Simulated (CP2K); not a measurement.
# GeH2O2 (SMILES [OH][Ge][OH]): PBE/DZVP-MOLOPT-SR-GTH (core potential)

Aim: the vertical singlet–triplet gap of GeH2O2 at PBE/DZVP-MOLOPT-SR-GTH (core potential), from 2 runs. 

The calculation is run with CP2K 2026.2.

1 further run of the same task is left out (set aside as unsound or not needed). Runs told in other sessions of the task aren't counted.

## 1. The structure to begin with

GeH2O2 has 5 atoms, charge 0, and is taken as a singlet. SMILES: `[OH][Ge][OH]`. The coordinates come from a PBE0-D4/def2-TZVP relaxation. This is one conformer, not always the lowest.

Bond lengths: O1–Ge2 1.790 Å, Ge2–O3 1.790 Å, O1–H4 0.961 Å, O3–H5 0.961 Å. Angles: O1–Ge2–O3 102.4°, Ge2–O1–H4 118.8°, Ge2–O3–H5 118.8°.

## 2. A single-point energy at PBE/DZVP-MOLOPT-SR-GTH (core potential)

File molecule.xyz:

```xyz
5

O     -1.341000    -0.099500    -0.377400
Ge    -0.316400    -0.895800     0.855300
O      1.281900    -0.142300     0.570200
H     -0.940900     0.550800    -0.961500
H      1.366400     0.513200    -0.127900
```

File qs.inp:

```
&GLOBAL
  PROJECT qs
  RUN_TYPE ENERGY
  PRINT_LEVEL MEDIUM
&END GLOBAL

&FORCE_EVAL
  METHOD Quickstep
  &DFT
    BASIS_SET_FILE_NAME BASIS_MOLOPT
    POTENTIAL_FILE_NAME GTH_POTENTIALS
    CHARGE 0
    MULTIPLICITY 1
    &QS
      METHOD GPW
      EPS_DEFAULT 1.0E-10
    &END QS
    ! real-space grids
    &MGRID
      CUTOFF 400
      REL_CUTOFF 50
      NGRIDS 4
    &END MGRID
    &POISSON
      PERIODIC NONE
      POISSON_SOLVER MULTIPOLE
    &END POISSON
    &SCF
      SCF_GUESS ATOMIC
      EPS_SCF 1.0E-06
      MAX_SCF 100
      ADDED_MOS 10
      &DIAGONALIZATION
        ALGORITHM STANDARD
      &END DIAGONALIZATION
      &MIXING
        METHOD BROYDEN_MIXING
        ALPHA 0.3
        NBUFFER 8
      &END MIXING
    &END SCF
    &XC
      &XC_FUNCTIONAL PBE
      &END XC_FUNCTIONAL
    &END XC
    &PRINT
      &MOMENTS
        PERIODIC F
        REFERENCE COM
        MAX_MOMENT 1
      &END MOMENTS
      &MO ON
        ENERGIES T
        OCCUPATION_NUMBERS T
        NDIGITS 6
        &EACH
          QS_SCF 0
        &END EACH
        ADD_LAST NUMERIC
      &END MO
      &HIRSHFELD OFF
      &END HIRSHFELD
    &END PRINT
  &END DFT
  ! atoms, cell and kinds
  &SUBSYS
    ! box in angstrom
    &CELL
      ABC [angstrom] 9.7 8.4 8.8
      PERIODIC NONE
    &END CELL
    &TOPOLOGY
      COORD_FILE_NAME molecule.xyz
      COORD_FILE_FORMAT XYZ
      &CENTER_COORDINATES
      &END CENTER_COORDINATES
    &END TOPOLOGY
    &KIND O
      BASIS_SET DZVP-MOLOPT-SR-GTH-q6
      POTENTIAL GTH-PBE-q6
    &END KIND
    &KIND Ge
      BASIS_SET DZVP-MOLOPT-SR-GTH-q4
      POTENTIAL GTH-PBE-q4
    &END KIND
    &KIND H
      BASIS_SET DZVP-MOLOPT-SR-GTH-q1
      POTENTIAL GTH-PBE-q1
    &END KIND
  &END SUBSYS
&END FORCE_EVAL
```

Command:

```console
$ OMP_NUM_THREADS=1 cp2k.psmp -i qs.inp > qs.out 2>&1
```

Standard output:

```text
CP2K| version string:                                       CP2K version 2026.2
[...]
 GLOBAL| Method name                                                        CP2K
[...]
 GLOBAL| Run type                                                         ENERGY
[...]
 DFT| Spin restricted Kohn-Sham (RKS) calculation                            RKS
 DFT| Multiplicity                                                             1
[...]
 DFT| Charge                                                                   0
[...]
 FUNCTIONAL| PBE:
 QS| Method:                                                                 GPW
[...]
 QS| Density cutoff [a.u.]:                                                200.0
[...]
 QS| Relative density cutoff [a.u.]:                                        25.0
[...]
                             - Atoms:                                          5
[...]
                             - Spherical basis functions:                     49
[...]
 Number of electrons:                                                         18
[...]
     1 NoMix/Diag. 0.30E+00    0.8     0.70381677       -36.8292798471 -3.68E+01
[...]
    18 Broy./Diag. 0.30E+00    1.1     0.00000088       -37.1724389815  6.20E-06
  *** SCF run converged in    18 steps ***
[...]
  Overlap energy of the core charge distribution:               0.00000022328690
  Self energy of the core charge distribution:                -94.23172627644404
  Core Hamiltonian energy:                                     26.73817817586691
  Hartree energy:                                              39.19721978589748
  Exchange-correlation energy:                                 -8.87611089009993
  Total energy:                                               -37.17243898149268
[...]
                     Mulliken Population Analysis
 #  Atom  Element  Kind  Atomic population                           Net charge
       1     O        1          6.483566                             -0.483566
       2     Ge       2          3.293137                              0.706863
       3     O        1          6.483616                             -0.483616
       4     H        3          0.869763                              0.130237
       5     H        3          0.869918                              0.130082
 # Total charge                             18.000000                 -0.000000
[...]
  Dipole moment [Debye]
    X=  0.2910020E+00 Y=  0.8101945E+00 Z= -0.7943447E+00  Total=      1.1713585
 ENERGY| Total FORCE_EVAL ( QS ) energy [hartree]            -37.172438981492675
[...]
```

It took 21 s on 1 thread of Intel Xeon 6975P-C (Granite Rapids), shared host; peak memory 1.1 GiB.

## 3. The triplet, same level

File mol.inp:

```
&GLOBAL
   PROJECT mol
   RUN_TYPE ENERGY
   PRINT_LEVEL MEDIUM
&END GLOBAL
&FORCE_EVAL
   METHOD QUICKSTEP
   &DFT
      BASIS_SET_FILE_NAME BASIS_MOLOPT
      POTENTIAL_FILE_NAME GTH_POTENTIALS
      CHARGE 0
      MULTIPLICITY 3
      UKS T
      # Quickstep
      &QS
         METHOD GPW
         EPS_DEFAULT 1.0E-10
      &END QS
      &MGRID
         CUTOFF 400
         REL_CUTOFF 50
         NGRIDS 4
      &END MGRID
      &POISSON
         PERIODIC NONE
         POISSON_SOLVER MULTIPOLE
      &END POISSON
      # SCF settings
      &SCF
         SCF_GUESS ATOMIC
         EPS_SCF 1.0E-06
         MAX_SCF 40
         &OT ON
            MINIMIZER CG
            PRECONDITIONER FULL_ALL
         &END OT
         &OUTER_SCF
            EPS_SCF 1.0E-06
            MAX_SCF 5
         &END OUTER_SCF
      &END SCF
      &XC
         &XC_FUNCTIONAL PBE
         &END XC_FUNCTIONAL
      &END XC
      # extra output
      &PRINT
         &MOMENTS
            PERIODIC F
            REFERENCE COM
            MAX_MOMENT 1
         &END MOMENTS
         &MO_CUBES
            NLUMO 3
            NHOMO -1
            WRITE_CUBE F
         &END MO_CUBES
         &HIRSHFELD OFF
         &END HIRSHFELD
      &END PRINT
   &END DFT
   &SUBSYS
      # box in angstrom
      &CELL
         ABC [angstrom] 9.7 8.4 8.8
         PERIODIC NONE
      &END CELL
      &COORD
         O      3.496300     4.273000     4.075700
         Ge     4.520900     3.476700     5.308400
         O      6.119200     4.230200     5.023300
         H      3.896400     4.923300     3.491600
         H      6.203700     4.885700     4.325200
      &END COORD
      &KIND O
         BASIS_SET DZVP-MOLOPT-SR-GTH-q6
         POTENTIAL GTH-PBE-q6
      &END KIND
      &KIND Ge
         BASIS_SET DZVP-MOLOPT-SR-GTH-q4
         POTENTIAL GTH-PBE-q4
      &END KIND
      &KIND H
         BASIS_SET DZVP-MOLOPT-SR-GTH-q1
         POTENTIAL GTH-PBE-q1
      &END KIND
   &END SUBSYS
&END FORCE_EVAL
```

Command:

```console
$ OMP_NUM_THREADS=1 cp2k.psmp -i mol.inp -o mol.out
```

Standard output:

```text
CP2K| version string:                                       CP2K version 2026.2
[...]
 GLOBAL| Method name                                                        CP2K
[...]
 GLOBAL| Run type                                                         ENERGY
[...]
 DFT| Spin unrestricted (spin-polarized) Kohn-Sham calculation               UKS
 DFT| Multiplicity                                                             3
[...]
 DFT| Charge                                                                   0
[...]
 FUNCTIONAL| PBE:
 QS| Method:                                                                 GPW
[...]
 QS| Density cutoff [a.u.]:                                                200.0
[...]
 QS| Relative density cutoff [a.u.]:                                        25.0
[...]
                             - Atoms:                                          5
[...]
                             - Spherical basis functions:                     49
[...]
 Number of electrons:                                                         10
[...]
     1 OT CG       0.15E+00    1.4     0.10648370       -35.9172493403 -3.59E+01
[...]
    28 OT CG       0.20E+00    1.5     0.00000071       -37.0306084708 -1.79E-10
  *** SCF run converged in    28 steps ***
[...]
  Overlap energy of the core charge distribution:               0.00000022328690
  Self energy of the core charge distribution:                -94.23172627644404
  Core Hamiltonian energy:                                     26.79488345464542
  Hartree energy:                                              39.29960754216076
  Exchange-correlation energy:                                 -8.89337341443555
  Total energy:                                               -37.03060847078650
[...]
                     Mulliken Population Analysis
 #  Atom  Element  Kind  Atomic population (alpha,beta) Net charge  Spin moment
       1     O        1         3.309214     3.162817    -0.472031     0.146398
       2     Ge       2         2.510638     0.819369     0.669992     1.691269
       3     O        1         3.309030     3.163384    -0.472414     0.145646
       4     H        3         0.435434     0.427114     0.137452     0.008320
       5     H        3         0.435684     0.427316     0.137000     0.008368
 # Total charge and spin       10.000000     8.000000    -0.000000     2.000000
[...]
  Dipole moment [Debye]
    X=  0.1260297E+00 Y=  0.3635999E+00 Z= -0.3597623E+00  Total=      0.5267990
[...]
 HOMO - LUMO gap [eV] :    1.166279
 ENERGY| Total FORCE_EVAL ( QS ) energy [hartree]            -37.030608470786497
[...]
```

It took 69 s on 1 thread of Intel Xeon 6975P-C (Granite Rapids), shared host; peak memory 0.82 GiB.

## 4. What came out

At PBE/DZVP-MOLOPT-SR-GTH (core potential):

```
                                        quantity         value
                           singlet: total energy  -37.17244 Eh
                          singlet: dipole moment        1.17 D
                            singlet: HOMO energy      -6.78 eV
                            singlet: LUMO energy      -2.09 eV
                          singlet: HOMO–LUMO gap       4.69 eV
                           triplet: total energy  -37.03061 Eh
                          triplet: dipole moment        0.53 D
     triplet: HOMO energy (highest over α and β)      -3.04 eV
                                   triplet: ⟨S²⟩         2.002
vertical energy of the triplet above the singlet      3.859 eV
```

In words: At this shape the triplet lies 3.86 eV (89 kcal/mol) above the singlet.
